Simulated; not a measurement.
# WF+ (triplet): wave-function methods side by side, def2-SVP

One table from this session's results is given with a row withheld; the runs are named, their logs left out.

Computed with an electronic-structure code, Gaussian basis. Level: def2-SVP, core rule «outside noble gas», up to 5 orbitals frozen.

The runs, in order: UHF; CCSD(T) on ROHF; CCSD(T) on UHF; CISD; CCSDT(Q) on UHF; CASSCF and MRCISD+Q, 12 electrons in 10 orbitals; CASSCF and NEVPT2, 12 electrons in 10 orbitals.

16 further runs of the same task are left out: 3 for a known fault of the program, 6 that didn't finish, 7 set aside as unsound or not needed.

### What is computed

The geometry is a PBE0/def2-TZVP stationary point (not a proven minimum) of the parent state, kept for this charge and spin. No spin-orbit coupling is included. Elements past krypton take def2 core potentials.

2 atoms, charge 1, spin multiplicity 3.

Atoms are counted from 1 here; the program's logs count them from 0.

Bond lengths: W1–F2 1.786 Å.

Set-up of the first run:

Input file in.yaml:

```yaml
crystal:
  periodic: [false, false, false]
  atoms:
    - {symbol: W, position_ang: [0.000000, 0.000000, 0.000000]}
    - {symbol: F, position_ang: [0.000000, 0.000000, 1.786200]}
basis:
  gaussian: {orbitals: def2-SVP}
total_charge: 1
magnetization: {spin_polarized: true, initial_magnetization: 2}
hamiltonian: {xc: hf}
output: {orbitals: {seedname: orbitals}}
```

On the command line:

```
> dft run in.yaml --threads 1 --pin off --events-out ev --progress --plain --max-ram 2393MiB
```

Steps of the session up to this table: UHF; CCSD(T) on ROHF; CCSD(T) on UHF; CISD; CCSDT(Q) on UHF; CASSCF and MRCISD+Q, 12 electrons in 10 orbitals; CASSCF and NEVPT2, 12 electrons in 10 orbitals.

One table of the session follows, with a row left open; its other results are not shown here.

```
          method  from UCCSDT(Q) (meV)
            ROHF               +9439.1
             UHF               +8410.2
            RMP2               +2198.3
            UMP2               +1327.5
           RCCSD               +1769.9
           UCCSD                +688.1
        RCCSD(T)               +1317.1
        UCCSD(T)                +172.1
          UCCSDT                 +86.0
       UCCSDT(Q)                     0
  CASSCF valence               +7044.9
  NEVPT2 valence                     ?
  MRCISD valence               +1678.7
MRCISD+Q valence               +1372.2
```

Estimate the missing values for NEVPT2 valence.

**Answer.** from UCCSDT(Q) (meV): +2351.1. In the column «from UCCSDT(Q) (meV)» it lies between RMP2 (+2198.3) and CASSCF valence (+7044.9).

Not comparable, so not listed: CISD (they don't share determinant, frozen orbitals or solution with the rows shown, or repeat one).

Limits of these values: The determinant is far from a pure spin state, so its energy mixes those of several spin states (harmless only where they are near-degenerate, as at dissociation). The program flags RCCSD(T), UCCSD(T), UCCSDT(Q) as in doubt, so the zero of the table is itself unsure. Warnings: spin contamination; coupled cluster took another determinant than the lowest; large T1 diagnostic. Restricted and unrestricted rows rest on different reference determinants; where their highest levels disagree by more than a few hundredths of an eV, they describe different states and don't form one ladder. Warnings in the runs' records: large orbital response.

Time and hardware: 7 timed runs behind this (inputs of 2 atoms) took 2.9 to 91 s of wall time each (median 16 s), on one thread of Arm Neoverse V2. Of these: CCSD(T)/def2-SVP (2 runs), 30 to 91 s each; CCSDT(Q)/def2-SVP, 79 s. Each time covers all that its run computed. The hosts were shared with other jobs. The program was a development build.
